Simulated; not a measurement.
# NbTe2: from a guess to a relaxed structure

Where does this trial cell of NbTe2 go when cell and atoms are let free?

Computed with an electronic-structure code (DFT PBE, scalar-relativistic, plane waves, PAW, unless a step's input says otherwise).

**1. The system as given**

The structure is hexagonal, space group P6/mmm (No. 191). The conventional cell has a = 5.121 Å, b = 5.121 Å, c = 7.724 Å, α = 90.00°, β = 90.00°, γ = 120.00°. Around Nb (site symmetry 6mm) lie 1 Nb at 3.03 Å and 6 Te at 3.07 Å. Te (site symmetry 3m) is surrounded by 4 Te at 2.96 to 3.05 Å and 3 Nb at 3.07 Å.

Structure file:

```cif
data_structure
_symmetry_space_group_name_H-M 'P6/mmm'
_symmetry_Int_Tables_number 191
_cell_length_a 5.1215
_cell_length_b 5.1215
_cell_length_c 7.7242
_cell_angle_alpha 90.000
_cell_angle_beta 90.000
_cell_angle_gamma 120.000
_cell_volume 175.46
loop_
_atom_site_label
_atom_site_type_symbol
_atom_site_symmetry_multiplicity
_atom_site_Wyckoff_symbol
_atom_site_fract_x
_atom_site_fract_y
_atom_site_fract_z
_atom_site_occupancy
Nb1 Nb 2 e 0.00000 0.00000 0.19630 1
Te1 Te 4 h 0.33333 0.66667 0.30262 1
```

The cell is invented: random cell by space group and Wyckoff sites (P6/mmm, No. 191). The dimensions are guesses.

**2. The guess as it stands, on a coarse mesh**

The input, input.yaml:

```yaml
crystal:
  lattice:
    - [5.12145532, 0.0, 0.0]
    - [-2.56072766, 4.43531041, 0.0]
    - [0.0, 0.0, 7.7241702]
  atoms:
    - { symbol: Nb, position: [0.0, 0.0, 0.19630463] }
    - { symbol: Nb, position: [0.0, 0.0, 0.80369537] }
    - { symbol: Te, position: [0.33333333, 0.66666667, 0.30261792] }
    - { symbol: Te, position: [0.66666667, 0.33333333, 0.30261792] }
    - { symbol: Te, position: [0.66666667, 0.33333333, 0.69738208] }
    - { symbol: Te, position: [0.33333333, 0.66666667, 0.69738208] }
basis:
  ecutwfc: 420
kpoints:
  mp_grid: { grid: [6, 6, 2] }
hamiltonian:
  xc: pbe
scf:
  occupations: { method: gaussian, width: 0.1 }
  lower_state_search: "off"
output:
  forces: true
  stress: true
  eigenvalues: true
```

The run is started by

```sh
> dft run input.yaml --threads 1 --pin off --max-ram 2560MiB --backend cpu --events-out ev --progress --plain --runs-dir out
```

Output, cut to the lines that bear on the results:

```text
Warning: RAYON_NUM_THREADS=1 ignored (pool sized by the plan → 1); use --threads N
[...]
Pseudopotentials: kind: paw
Pseudopotential: Nb, paw, valence charge 13, recommended cutoff 420 eV (normal), Nb.paw
Pseudopotential: Te, paw, valence charge 16, recommended cutoff 420 eV (normal), Te.paw
Functional definition: PBE
[...]
Crystal: 6 atoms, lattice volume = 175.456 Å³
Basis set: ecut = 420 eV, 3475 PW (Γ), exchange–correlation on 72×72×108 points (8 copies of the dense FFT grid, shifted against one another)
Bands: 54, of which v1, the nominal top of the filled ones, is band 45 counted from 1 (44 counted from 0)
Symmetry: 24 space group operations
Space group: P6/mmm (ITA 191), of the structure as read, at distance tolerance 5.6e-5 Å
[...]
SCF converged after 8 iterations
Free energy (F): -37020.529729 eV
[...]
E sigma→0 (E₀):  -37020.507658 eV
Entropy (-TS):   -0.044141 eV (-7.357 meV/atom)
Fermi energy:    10.866780 eV
[...]
--- Forces (eV/Å), atoms counted from 1 ---
  atom   1  Nb     0.00000000     0.00000000    -0.78635220
  atom   2  Nb     0.00000000     0.00000000     0.78635220
  atom   3  Te    -0.00000000     0.00000000    -1.99381111
  atom   4  Te    -0.00000000    -0.00000000    -1.99381111
  atom   5  Te     0.00000000    -0.00000000     1.99381111
  atom   6  Te     0.00000000     0.00000000     1.99381111
[...]
--- Stress (GPa, compression-positive) ---
        1.045866      -0.000000       0.000000
       -0.000000       1.045866       0.000000
        0.000000       0.000000      -1.581865
  P = ⅓ Tr σ = 0.1700 GPa (1.700 kbar)
--- Band table (eV; the first three rows and the last of 14) ---
[...]
```

Run time: 2.4 s. Hardware: 1 thread of AMD EPYC 9R45 (Zen 5), shared host; peak memory 0.52 GiB.

Read-out: pressure 0.2 GPa, largest force 1.99 eV/Å, gap on this mesh none (metal). A guess like this is first relaxed loosely on the coarse mesh.

(Part 1 of 4 ends here.)
